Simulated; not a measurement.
# Cr3N2: a trial structure relaxed, part 3 of 4

Aim: relax Cr3N2 from this start, anti-A-type sesquioxide type (P-3m1, No. 164), and see where it ends.

DFT PBE, scalar-relativistic, plane waves, PAW.

## (5) Changing settings: ecutrho_ratio 8

input.yaml

```yaml
crystal:
  lattice:
    - [2.8030498372, 0.0, 0.0]
    - [-1.4015249186, 2.4275123671, 0.0]
    - [0.0, 0.0, 6.7834641808]
  atoms:
    - { symbol: Cr, position: [0.0, 0.0, 0.0], spin: 2.57 }
    - { symbol: Cr, position: [0.3333333333, 0.6666666667, 0.6516959467], spin: -0.19 }
    - { symbol: Cr, position: [0.6666666667, 0.3333333333, 0.3483040533], spin: -0.19 }
    - { symbol: "N", position: [0.3333333333, 0.6666666667, 0.1844388537] }
    - { symbol: "N", position: [0.6666666667, 0.3333333333, 0.8155611463] }
basis:
  ecutwfc: 420
  ecutrho_ratio: 8
kpoints:
  mp_grid: { grid: [12, 12, 8] }
hamiltonian:
  xc: pbe
scf:
  occupations: { method: gaussian, width: 0.1 }
output:
  forces: true
  eigenvalues: true
  stress: true
magnetization:
  spin_polarized: true
```

Launch:

```sh
dft run input.yaml --threads 1 --pin off --max-ram 2560MiB --backend cpu --events-out ev --progress --plain --runs-dir out
```

What it wrote:

```text
Warning: RAYON_NUM_THREADS=1 ignored (pool sized by the plan → 1); use --threads N
Engine: dft, x86_64-unknown-linux-gnu
Pseudopotentials: kind: paw
Pseudopotential: Cr, paw, valence charge 14, recommended cutoff 420 eV (normal), Cr.paw
Pseudopotential: N, paw, valence charge 5, recommended cutoff 420 eV (normal), N.paw
Functional definition: PBE
  parameter kappa = 0.804
  parameter beta = 0.06672455060314922
  exchange = pbe_x(kappa = kappa, mu = beta*pi^2/3)
  correlation = pbe_c(beta = beta)
Crystal: 5 atoms, lattice volume = 46.158 Å³
Basis set: ecut = 420 eV, 899 PW (Γ), exchange–correlation on 54×54×144 points (8 copies of the dense FFT grid, shifted against one another)
Bands: 33, of which v1, the nominal top of the filled ones, is band 26 counted from 1 (25 counted from 0)
Symmetry: 12 space group operations
Space group: P-3m1 (ITA 164), of the structure as read, at distance tolerance 3.6e-5 Å
Magnetic group: BNS 164.85 (UNI 1315), of the structure as read, at distance tolerance 3.6e-5 Å
k-points: 131 of 1152
Non-local potential: Cr, projectors of the file, l = 0: 3, l = 1: 2, l = 2: 3, l = 3: 1
Non-local potential: N, projectors of the file, l = 0: 2, l = 1: 2, l = 2: 1
PAW form: soft (Blöchl's): semilocal exchange-correlation on the pseudo side does not see the compensation charge
PAW one-centre angular grid: Cr, 590 points (default); XC on 64 Gauss nodes
PAW one-centre angular grid: N, 110 points (default); XC on 64 Gauss nodes
Initial density: superposition of atomic densities (chi_scale 0.1, normalization cell, long waves kept (reshape's long-wave potential 0.75 eV rms))
Starting moments: Σ|m| = 2.95 μB on 3 of 5 sites
Initial wavefunctions: pseudopotential atomic-orbital guess
Functional: x = pbe(κ = 0.804, μ = 0.2195149727645171), c = pbe(β = 0.06672455060314922)
SCF iter   1: F=—  HF=-10908.365004 eV  |F-HF|=—  |Δ(HF+E_count)|=         —  Δρ=1.12e-1 (↑1.12e-1 ↓8.80e-2)  dr2=3.14e1  dr2_m=2.71e-1  M=1.757 μB ∫|m|=2.096 μB  β_m=0.30  ethr=3.10e-3  ⟨swp⟩=4.6  Hψ=27468  notcnv=0
Mixer restart at iter 1: flushing history
preconditioner: auto → Kerker (q_TF=auto, 2.783 Å⁻¹)  [metal: Δε(μ)=0.002 eV  Ē_g=7.911 eV  σ=0.100 eV  W_gap=0.01  n_scr=24 (ndim 8)  ℏωp=28.9 eV  f_vac=0.000  D(μ)=4.61/eV (n_scr^D=50)]
spin=Collinear: Kerker preconditioning applied to the charge; magnetization (m = ρ↑ − ρ↓) channel mixes plain (no charge-response kernel on spin).
SCF iter   2: F=—  HF=-10905.249592 eV  |F-HF|=—  |Δ(HF+E_count)|=    3.12e0  Δρ=4.88e-2 (↑4.88e-2 ↓4.58e-2)  dr2=1.38e1  dr2_m=6.04e-2  M=1.836 μB ∫|m|=2.212 μB  β_m=0.41  ethr=3.10e-3  ⟨swp⟩=2.9  Hψ=17781  notcnv=0  defer=345
SCF iter   3: F=—  HF=-10903.284050 eV  |F-HF|=—  |Δ(HF+E_count)|=    1.97e0  Δρ=2.59e-2 (↑2.59e-2 ↓2.14e-2)  dr2=4.60e0  dr2_m=3.96e-2  M=2.001 μB ∫|m|=2.273 μB  β_m=0.71  ethr=3.10e-3  ⟨swp⟩=3.3  Hψ=16259  notcnv=0  defer=338
SCF iter   4: F=—  HF=-10902.823414 eV  |F-HF|=—  |Δ(HF+E_count)|=   4.61e-1  Δρ=9.28e-3 (↑9.28e-3 ↓5.28e-3)  dr2=1.25e-1  dr2_m=5.54e-3  M=2.262 μB ∫|m|=2.400 μB  β_m=0.71  ethr=3.10e-3  ⟨swp⟩=2.2  Hψ=17180  notcnv=0  defer=373
SCF iter   5: F=—  HF=-10902.805323 eV  |F-HF|=—  |Δ(HF+E_count)|=         —  Δρ=2.21e-2 (↑2.21e-2 ↓1.24e-2)  dr2=3.57e-1  dr2_m=7.32e-2  M=2.626 μB ∫|m|=2.739 μB  β_m=0.71  ethr=2.41e-4  ⟨swp⟩=3.1  Hψ=16968  notcnv=0  defer=338
Mixer restart at iter 5: flushing history
SCF iter   6: F=—  HF=-10902.864420 eV  |F-HF|=—  |Δ(HF+E_count)|=   5.91e-2  Δρ=1.20e-2 (↑1.20e-2 ↓4.13e-3)  dr2=4.12e-2  dr2_m=1.50e-2  M=2.604 μB ∫|m|=2.744 μB  β_m=0.63  ethr=2.41e-4  ⟨swp⟩=3.3  Hψ=18811  notcnv=0  defer=350
SCF iter   7: F=—  HF=-10902.847393 eV  |F-HF|=—  |Δ(HF+E_count)|=   1.70e-2  Δρ=3.99e-3 (↑3.99e-3 ↓3.94e-3)  dr2=2.34e-2  dr2_m=4.29e-3  M=2.645 μB ∫|m|=2.786 μB  β_m=0.74  ethr=7.93e-5  ⟨swp⟩=2.3  Hψ=17629  notcnv=0  defer=381
SCF iter   8: F=—  HF=-10902.845433 eV  |F-HF|=—  |Δ(HF+E_count)|=   1.96e-3  Δρ=2.54e-3 (↑2.54e-3 ↓8.67e-4)  dr2=3.17e-3  dr2_m=6.33e-4  M=2.642 μB ∫|m|=2.800 μB  β_m=0.87  ethr=4.50e-5  ⟨swp⟩=2.2  Hψ=12715  notcnv=0  defer=380
SCF iter   9: F=—  HF=-10902.846407 eV  |F-HF|=—  |Δ(HF+E_count)|=   9.74e-4  Δρ=1.93e-3 (↑1.93e-3 ↓4.52e-4)  dr2=3.24e-3  dr2_m=2.69e-4  M=2.643 μB ∫|m|=2.805 μB  β_m=0.87  ethr=6.10e-6  ⟨swp⟩=1.7  Hψ=9487  notcnv=0  defer=381
SCF iter  10: F=—  HF=-10902.846281 eV  |F-HF|=—  |Δ(HF+E_count)|=   1.25e-4  Δρ=5.87e-4 (↑5.87e-4 ↓2.09e-4)  dr2=3.49e-4  dr2_m=1.77e-5  M=2.649 μB ∫|m|=2.813 μB  β_m=0.70  ethr=6.10e-6  ⟨swp⟩=2.0  Hψ=10062  notcnv=0  defer=379
SCF iter  11: F=—  HF=-10902.846228 eV  |F-HF|=—  |Δ(HF+E_count)|=   5.38e-5  Δρ=1.51e-4 (↑1.51e-4 ↓9.14e-5)  dr2=1.79e-5  dr2_m=3.14e-6  M=2.651 μB ∫|m|=2.815 μB  β_m=0.66  ethr=6.70e-7  ⟨swp⟩=2.0  Hψ=11312  notcnv=0  defer=379
SCF iter  12: F=—  HF=-10902.846226 eV  |F-HF|=—  |Δ(HF+E_count)|=   2.03e-6  Δρ=3.18e-5 (↑1.95e-5 ↓3.18e-5)  dr2=5.11e-7  dr2_m=1.86e-7  M=2.652 μB ∫|m|=2.816 μB  β_m=0.78  ethr=3.44e-8  ⟨swp⟩=2.0  Hψ=11394  notcnv=0  defer=379
SCF iter  13: F=—  HF=-10902.846226 eV  |F-HF|=—  |Δ(HF+E_count)|=   1.17e-7  Δρ=6.46e-6 (↑5.07e-6 ↓6.46e-6)  dr2=5.02e-8  dr2_m=1.89e-9  M=2.652 μB ∫|m|=2.816 μB  β_m=0.89  ethr=9.84e-10  ⟨swp⟩=2.0  Hψ=11831  notcnv=0  defer=379
SCF iter  14: F=-10902.846226 eV  HF=-10902.846226 eV  |F-HF|=3.24e-8  |Δ(HF+E_count)|=   2.15e-8  Δρ=4.15e-6 (↑4.15e-6 ↓2.72e-6)  dr2=3.52e-8  dr2_m=5.89e-10  M=2.652 μB ∫|m|=2.816 μB  ethr=9.66e-11  ⟨swp⟩=6.5  Hψ=29020  notcnv=0
SCF 1 converged in 14 iterations: F = -10902.846226 eV  dr2 = 3.52e-8
the search or the solves at the SCF's close seem to have found levels that the self-consistency loop had missed (the run counts 1). By its estimate they hold under 1e-12 electrons; where the run keeps them, the occupations were computed again with them
SCF converged after 14 iterations
Magnetization: 2.6524 μB (27.3262 up, 24.6738 down)
Absolute magnetization: 2.8171 μB (∫|ρ↑−ρ↓|, with the PAW one-centre terms)
Spin contamination: 0.1321 ħ² per cell (⟨S²⟩ above its minimum at these occupations)
Per-site moments (μB) at R_I (Å): [(1.9892428636523576, 0.8437986352126248), (0.16594753456143926, 0.8098695166004597), (0.16594753456143924, 0.8098695166004598), (-0.027121268287723266, 0.8098695166004598), (-0.02712126828772315, 0.8098695166004597)]
Free energy (F): -10902.846226 eV
Harris-Foulkes:  -10902.846226 eV  (|F-HF|=3.24e-8)
Internal energy: -10902.832411 eV  (E = F + TS)
E sigma→0 (E₀):  -10902.839319 eV
Entropy (-TS):   -0.013815 eV (-2.763 meV/atom)
Fermi energy:    18.341381 eV
--- Per-component energies (eV) ---
  E_band       = -417.652943
  E_kinetic    = 1293.900170
  E_local      = -3990.510166  (includes V_loc(G=0)·N_el)
  E_nonlocal   = 329.505634
  E_hartree    = 1697.522812
  E_xc         = -540.238278
  E_vxc        = -688.930053  (∫ρ·V_xc dr)
  E_paw        = -3840.369164  (= ΣΔE_a)
  E_vpaw       = -756.658651  (= ΣTr[D̂ρ^β])
  E_aug_tail   = -0.000067  (compensation charges beyond the density's cutoff)
  E_ewald      = -5852.643353
  E_smearing   = -0.013815  (= −TS)
  E_closure    = 0.000000  (closes the sum)
  Σ components = -10902.846226   (vs F -10902.846226, Δ=0.00e0)
--- Forces (eV/Å), atoms counted from 1 ---
  atom   1  Cr    -0.00000000     0.00000000     0.00000000
  atom   2  Cr    -0.00000000    -0.00000000     0.00049993
  atom   3  Cr     0.00000000     0.00000000    -0.00049993
  atom   4  N     -0.00000000     0.00000000    -0.00018650
  atom   5  N      0.00000000    -0.00000000     0.00018650
  max |Σ_I F_I| component: 4.63e-18 eV/Å
--- Stress (GPa, compression-positive) ---
       -0.000321       0.000000       0.000000
       -0.000000      -0.000321      -0.000000
        0.000000      -0.000000       0.002646
  P = ⅓ Tr σ = 0.0007 GPa (0.007 kbar)
--- Band table (eV; the first three rows and the last of 262) ---
  k-point 0 ↑: bands = ["-54.9484", "-53.8285", "-53.7637", "-26.4452", "-26.1504", "-26.1504", "-25.2861", "-25.0606", "-25.0606", "-25.0040", "-25.0040", "-24.9720", "0.4642", "1.7717", "9.5309", "12.4910", "12.8687", "12.8687", "14.1562", "14.1562", "15.0158", "16.2636", "16.2636", "16.7928", "17.6435", "17.6435", "17.7556", "17.7556", "18.4385", "18.5639", "18.5639", "19.0872", "20.1644"]
  k-point 1 ↑: bands = ["-54.9484", "-53.8286", "-53.7637", "-26.4455", "-26.1504", "-26.1504", "-25.2838", "-25.0606", "-25.0606", "-25.0040", "-25.0040", "-24.9739", "0.4751", "1.7551", "9.5752", "12.3946", "12.8557", "12.8557", "14.1881", "14.1881", "15.0950", "16.2728", "16.2728", "16.7663", "17.5835", "17.5835", "17.6939", "17.6939", "18.4795", "18.6296", "18.6296", "19.0785", "20.2256"]
  k-point 2 ↑: bands = ["-54.9484", "-53.8287", "-53.7635", "-26.4465", "-26.1504", "-26.1504", "-25.2783", "-25.0606", "-25.0606", "-25.0040", "-25.0040", "-24.9786", "0.5027", "1.7141", "9.6911", "12.1678", "12.8267", "12.8267", "14.2663", "14.2663", "15.2771", "16.2942", "16.2942", "16.6989", "17.4458", "17.4458", "17.5736", "17.5736", "18.5794", "18.7553", "18.7553", "19.0574", "20.3772"]
  k-point 130 ↓: bands = ["-53.5400", "-53.5400", "-52.4785", "-25.0991", "-25.0991", "-25.0884", "-24.9709", "-24.8289", "-24.8289", "-24.0150", "-23.9973", "-23.9973", "2.6370", "2.6370", "10.9445", "11.5015", "11.5015", "11.7955", "12.5576", "12.5576", "15.7244", "16.5669", "16.5669", "17.8759", "19.0489", "19.0489", "19.0666", "20.0242", "20.0242", "20.0731", "20.8456", "20.8713", "20.8713"]
```

It took 23 s on 1 thread of Intel Xeon 6975P-C (Granite Rapids), shared host; peak memory 0.69 GiB.

| run | ending | energy change | pressure (GPa) | gap (eV) | abs. moment (μB) | force (eV/Å) | cycles | time |
| --- | --- | --- | --- | --- | --- | --- | --- | --- |
| step 4 | converged | 0 | 0.0 | 0.00 | 2.82 | 0.00 | - | 6.9 min |
| variant | converged | 0.0 meV/atom | 0.0 | 0.00 | 2.82 | 0.00 | 14 | 23 s |

Changing the numerical grids leaves the energy as it was (0.0 meV/atom).

(Continued in part 4 of 4.)
